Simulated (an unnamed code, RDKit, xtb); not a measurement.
# C3H8B2O: which of the isomers drawn lies lowest?

Which of a sample of isomers of C3H8B2O is the most stable in the gas at 298.15 K, and what are its properties? The sample is small against all isomers, and the most stable one of this formula need not be in it.

Plan: many cheap relaxations first (GFN2-xTB), then density-functional screening, relaxation at PBE0-D3(BJ)/def2-SVP, vibrations (at GFN2-xTB) and a final energy. The numbers are computed, not measured.

## 1. Possible bonding patterns

Isomers were taken from a list of plausible structures; this is a sample, not all of them. That gives 4 candidates.

| label | SMILES | spin |
| --- | --- | --- |
| c062 | BC(B)OC=C | singlet |
| c065 | BOBC1CC1 | singlet |
| c090 | BOBCC=C | singlet |
| c531 | BOBC(=C)C | singlet |

Candidates are built by distance geometry, with a force field where one applies, in up to four conformers (letters a to d).

## 2. First filter: tight binding

All 15 starts are relaxed the same way. One of them, c090d (taken from a list of plausible isomers, embedded by distance geometry and UFF), in full:

start.xyz reads:

```xyz
14
c090d
C      0.263793     1.121961     0.025565
C      0.193319    -0.353750     0.231416
C      0.673401    -1.189065    -0.660358
B     -2.247942     0.303907    -2.245214
B     -1.032048     1.714067    -0.729382
O     -1.224196     1.346412    -2.182744
H     -1.925341    -0.873451    -2.221679
H     -3.380548     0.552463    -2.341974
H     -1.712110     2.480611    -0.282721
H      0.261896     1.667078     1.022252
H      1.174937     1.440948    -0.526965
H     -0.214037    -0.708416     1.150812
H      1.097871    -0.783519    -1.591132
H      0.622517    -2.228680    -0.508915
```

Run with:

```sh
xtb start.xyz --gfn 2 --opt
```

Log (excerpt; [...] marks lines left out):

```text
* xtb version 6.7.1
[...]
          :  # basis functions                  32          :
[...]
          :  # electrons                        32          :
[...]
          :  Hamiltonian                  GFN2-xTB          :
[...]
          :  net charge                          0          :
          :  unpaired electrons                  0          :
[...]
   *** convergence criteria satisfied after 12 iterations ***
[...]
   *** GEOMETRY OPTIMIZATION CONVERGED AFTER 48 ITERATIONS ***
[...]
   *** convergence criteria satisfied after 3 iterations ***
[...]
         ::                     SUMMARY                     ::
         :::::::::::::::::::::::::::::::::::::::::::::::::::::
         :: total energy             -17.091956177513 Eh    ::
         :: gradient norm              0.000417327283 Eh/a0 ::
         :: HOMO-LUMO gap              4.824849796240 eV    ::
         ::.................................................::
         :: SCC energy               -17.336215799150 Eh    ::
         :: -> isotropic ES            0.053196677672 Eh    ::
         :: -> anisotropic ES          0.007158746069 Eh    ::
         :: -> anisotropic XC          0.006437641687 Eh    ::
         :: -> dispersion             -0.007405970780 Eh    ::
         :: repulsion energy           0.244259621637 Eh    ::
         :: add. restraining           0.000000000000 Eh    ::
         :: total charge               0.000000000000 e     ::
         :::::::::::::::::::::::::::::::::::::::::::::::::::::
[...]
        16        2.0000           -0.3814493             -10.3798 (HOMO)
        17                         -0.2041394              -5.5549 (LUMO)
[...]
     #   Z          covCN         q      C6AA      α(0)
     1   6          3.724    -0.142    23.359     6.901
     2   6          2.885    -0.026    28.646     8.775
     3   6          2.837    -0.102    30.570     9.061
     4   5          2.662     0.296    17.225     6.985
     5   5          2.622     0.309    17.247     7.024
     6   8          1.577    -0.234    17.931     5.714
     7   1          0.936    -0.092     5.274     3.591
     8   1          0.935    -0.092     5.292     3.597
     9   1          0.935    -0.089     5.203     3.566
    10   1          0.924     0.047     2.356     2.400
    11   1          0.924     0.045     2.383     2.414
    12   1          0.925     0.023     2.695     2.567
    13   1          0.926     0.030     2.588     2.516
    14   1          0.926     0.028     2.621     2.532
[...]
     #   Z sym  total        # sym  WBO       # sym  WBO       # sym  WBO
 ---------------------------------------------------------------------------
     1   6      3.984 --     2      1.042    11      0.959    10      0.945
                             5      0.944
     2   6      3.992 --     3      1.963     1      1.042    12      0.968
     3   6      3.990 --     2      1.963    14      0.978    13      0.976
     4   5      3.329 --     6      1.329     7      0.946     8      0.946
     5   5      3.367 --     6      1.317     1      0.944     9      0.939
     6   8      2.685 --     4      1.329     5      1.317
     7   1      0.992 --     4      0.946
     8   1      0.991 --     4      0.946
     9   1      0.992 --     5      0.939
    10   1      0.998 --     1      0.945
    11   1      0.998 --     1      0.959
    12   1      0.999 --     2      0.968
[...]
molecular dipole:
                 x           y           z       tot (Debye)
 q only:       -0.041       0.260       0.049
   full:        0.018       0.223       0.118       0.643
molecular quadrupole (traceless):
[...]
          | TOTAL ENERGY              -17.091956177513 Eh   |
          | GRADIENT NORM               0.000417327283 Eh/α |
          | HOMO-LUMO GAP               4.824849796240 eV   |
           -------------------------------------------------
[...]
```

## 3. What the search left

15 of the 15 relaxations converged; 5 ended on a minimum already found. 10 distinct structures remain:

| label | start | SMILES after | spin | energy (kcal/mol) | note |
| --- | --- | --- | --- | --- | --- |
| c065d | drawn | BOBC1CC1 | singlet | 0.0 |  |
| c065b | drawn | BOBC1CC1 | singlet | 0.2 |  |
| c531a | drawn | BOBC(=C)C | singlet | 4.3 |  |
| c531c | drawn | BOBC(=C)C | singlet | 4.5 |  |
| c090d | drawn | BOBCC=C | singlet | 6.5 |  |
| c090b | drawn | BOBCC=C | singlet | 6.9 |  |
| c090a | drawn | BOBCC=C | singlet | 7.1 |  |
| c062b | drawn | B[C@H]1[BH2-][O+]1C=C | singlet | 74.0 | bonds changed |
| c062d | drawn | BC(B)OC=C | singlet | 82.2 |  |
| c062c | drawn | BC(B)OC=C | singlet | 84.3 |  |

## 4. Single points on the low minima

A choice of the minima (the low ones first, few conformers of a pattern, up to a cap) and the lowest that fell apart get a single point at r2SCAN-D4/def2-SVP on the tight-binding geometry, and one at HF/STO-3G for comparison. The lowest singlets are also tried as triplets at the same geometry (label ending in t). Within 30 kcal/mol but not screened, among others: c090a. The first, c065d:

input.yaml reads:

```yaml
crystal:
  periodic: [false, false, false]
  atoms:
    - {symbol: C, position_ang: [-0.260926, -1.526650, 0.326849]}
    - {symbol: C, position_ang: [-0.840573, -1.241853, 1.696928]}
    - {symbol: C, position_ang: [-1.274932, -0.421957, 0.536431]}
    - {symbol: B, position_ang: [2.218790, 0.975804, 1.117727]}
    - {symbol: B, position_ang: [1.241392, -1.166029, 0.025233]}
    - {symbol: O, position_ang: [1.772240, -0.099007, 0.550698]}
    - {symbol: H, position_ang: [2.136477, 2.010916, 0.552642]}
    - {symbol: H, position_ang: [2.717752, 0.908721, 2.187578]}
    - {symbol: H, position_ang: [1.903324, -1.852071, -0.673201]}
    - {symbol: H, position_ang: [-0.656975, -2.415397, -0.150907]}
    - {symbol: H, position_ang: [-1.530892, -1.960313, 2.113539]}
    - {symbol: H, position_ang: [-0.191808, -0.784315, 2.429787]}
    - {symbol: H, position_ang: [-2.269650, -0.566069, 0.140728]}
    - {symbol: H, position_ang: [-0.924589, 0.598157, 0.473311]}
basis:
  gaussian:
    orbitals: def2-SVP
scf:
  lower_state_search: "off"
hamiltonian:
  xc: r2scan
  dispersion: d4
```

Run with:

```sh
dft run input.yaml --threads 2 --pin off --max-ram 4350MiB --events-out events.jsonl --progress --plain --runs-dir runs
```

Log (excerpt; [...] marks lines left out):

```text
Warning: RAYON_NUM_THREADS=2 ignored (pool sized by the plan → 2); use --threads N
Functional definition: r2SCAN
  name "r2SCAN"
[...]
1389 factors; their error is unknown
[...]
mean field -6633.07436718 eV, -243.7609869348 hartree, gradient 3.8e-6 eV, S^2 0.000000; 0 other end points of the search recorded, 0 dependent functions left out
reference -6633.07437906 eV, -243.7609873710 hartree; 22, 22 occupied and 102, 102 virtual orbitals, 1389 factors
Total energy: -6633.14418493 eV, -243.7635526895 hartree
Checks for a lower state left out: stability, starts, cluster_reference, orbital_swaps, neighbouring_geometries, increment
```

It took 2.5 s on 2 threads of Arm Neoverse V1, shared host.

Relative energies in kcal/mol, each column from its lowest structure that stays in one piece:

| label | SMILES | spin | GFN2-xTB | HF/STO-3G | r2SCAN-D4/def2-SVP |
| --- | --- | --- | --- | --- | --- |
| c531a | BOBC(=C)C | singlet | 4.3 | 4.0 | 0.0 |
| c531c | BOBC(=C)C | singlet | 4.5 | 4.3 | 1.4 |
| c065b | BOBC1CC1 | singlet | 0.2 | 0.0 | 3.8 |
| c065d | BOBC1CC1 | singlet | 0.0 | 0.5 | 3.9 |
| c090d | BOBCC=C | singlet | 6.5 | 8.7 | 4.5 |
| c090b | BOBCC=C | singlet | 6.9 | 8.7 | 5.2 |
| c531at | BOBC(=C)C | triplet | – | – | 83.4 |
| c065bt | BOBC1CC1 | triplet | – | – | 126.4 |

## 5. Refinement at PBE0-D3(BJ)/def2-SVP

3 candidates are relaxed at PBE0-D3(BJ)/def2-SVP (chosen among the lowest in one piece, one conformer a pattern). The first, c531a:

input.yaml reads:

```yaml
crystal:
  periodic: [false, false, false]
  atoms:
    - {symbol: C, position_ang: [-1.054410, 0.900503, 2.308414]}
    - {symbol: C, position_ang: [-2.103332, 0.919776, 3.127324]}
    - {symbol: C, position_ang: [-1.029280, -0.029160, 1.125915]}
    - {symbol: B, position_ang: [2.200092, 1.695510, 0.896436]}
    - {symbol: B, position_ang: [0.195963, 1.838212, 2.538421]}
    - {symbol: O, position_ang: [1.212954, 1.788642, 1.727297]}
    - {symbol: H, position_ang: [3.077590, 0.935116, 1.114272]}
    - {symbol: H, position_ang: [2.217567, 2.375918, -0.069317]}
    - {symbol: H, position_ang: [0.222208, 2.594884, 3.445107]}
    - {symbol: H, position_ang: [-2.140492, 1.576613, 3.980059]}
    - {symbol: H, position_ang: [-2.963926, 0.283496, 2.981999]}
    - {symbol: H, position_ang: [-0.893590, 0.539029, 0.206338]}
    - {symbol: H, position_ang: [-0.187415, -0.716081, 1.210029]}
    - {symbol: H, position_ang: [-1.948258, -0.606535, 1.050736]}
basis:
  gaussian:
    orbitals: def2-SVP
hamiltonian:
  xc: pbe0
  dispersion: d3bj
scf:
  lower_state_search: "off"
relax:
  f_tol: 0.006
```

Run with:

```sh
dft run input.yaml --threads 2 --pin off --max-ram 4350MiB --events-out events.jsonl --progress --plain --runs-dir runs
```

Log (excerpt; [...] marks lines left out):

```text
Warning: RAYON_NUM_THREADS=2 ignored (pool sized by the plan → 2); use --threads N
[...]
Functional definition: PBE0
  name "PBE0"
[...]
1408 factors; integrals over basis functions are off by at most 2.8e-4 eV
[...]
mean field -6629.25081887 eV, -243.6204741260 hartree, gradient 8.1e-6 eV, S^2 0.000000; 0 other end points of the search recorded, 0 dependent functions left out
[...]
reference -6629.25085022 eV, -243.6204752780 hartree; 22, 22 occupied and 102, 102 virtual orbitals, 1408 factors
relax step   1: F+E_penalty+E_count = -6629.48969916 eV  Δ(F+E_penalty+E_count) = +0.000e0 eV  max|allowed force component| = 2.101e0 eV/Å  Δτ_max = 0.0000 Å  (15 SCF iters, accepted)
[...]
relax step   6: F+E_penalty+E_count = -6629.65545776 eV  Δ(F+E_penalty+E_count) = -1.604e-4 eV  max|allowed force component| = 2.192e-2 eV/Å  Δτ_max = 0.0073 Å  (14 SCF iters, accepted)
[...]
Atom 5 at     1.218192     1.790717     1.729750 Å, force    -0.003233    -0.004820    -0.001970 eV/Å
Atom 6 at     3.151567     0.951089     1.139736 Å, force    -0.001586     0.000775     0.000091 eV/Å
Atom 7 at     2.262966     2.445829    -0.078623 Å, force    -0.000504     0.000509     0.002341 eV/Å
Atom 8 at     0.171999     2.582234     3.482934 Å, force    -0.000003    -0.001572    -0.000811 eV/Å
Atom 9 at    -2.071219     1.636484     3.990943 Å, force     0.002703    -0.000330    -0.002891 eV/Å
Atom 10 at    -2.989824     0.322993     3.037646 Å, force     0.002410     0.002050     0.001997 eV/Å
Atom 11 at    -0.939701     0.489286     0.160502 Å, force    -0.000872    -0.000783     0.000367 eV/Å
Atom 12 at    -0.207576    -0.762816     1.163488 Å, force    -0.000301     0.001260    -0.000522 eV/Å
Atom 13 at    -1.982616    -0.655497     1.043209 Å, force     0.001099    -0.000276     0.000569 eV/Å
Dipole moment:    -0.178212    -0.111670    -0.005467 e Å
Checks for a lower state left out: stability, starts, cluster_reference, orbital_swaps, neighbouring_geometries, increment
```

Wall time 20 s (2 threads of Arm Neoverse V1, shared host).

Energy change by step (eV): 0.0000, -0.1446, -0.1583, -0.1649, -0.1656, -0.1658, -0.1659.

After the run. Bond lengths: C1–C2 1.345 Å, C1–C3 1.501 Å, C1–B5 1.558 Å, B4–O6 1.331 Å, B5–O6 1.344 Å, B4–H7 1.211 Å, B4–H8 1.211 Å, B5–H9 1.212 Å, C2–H10 1.095 Å, C2–H11 1.097 Å, C3–H12 1.103 Å, C3–H13 1.103 Å, C3–H14 1.100 Å. Some angles: C2–C1–C3 122.4°, C2–C1–B5 117.1°, C3–C1–B5 120.5°, C1–B5–O6 120.3°, B4–O6–B5 177.7°, C1–C2–H10 121.0°, C1–C2–H11 122.3°, C1–C3–H12 111.0°, C1–C3–H13 111.0°, C1–C3–H14 112.3°.

[end of part 1 of 2]
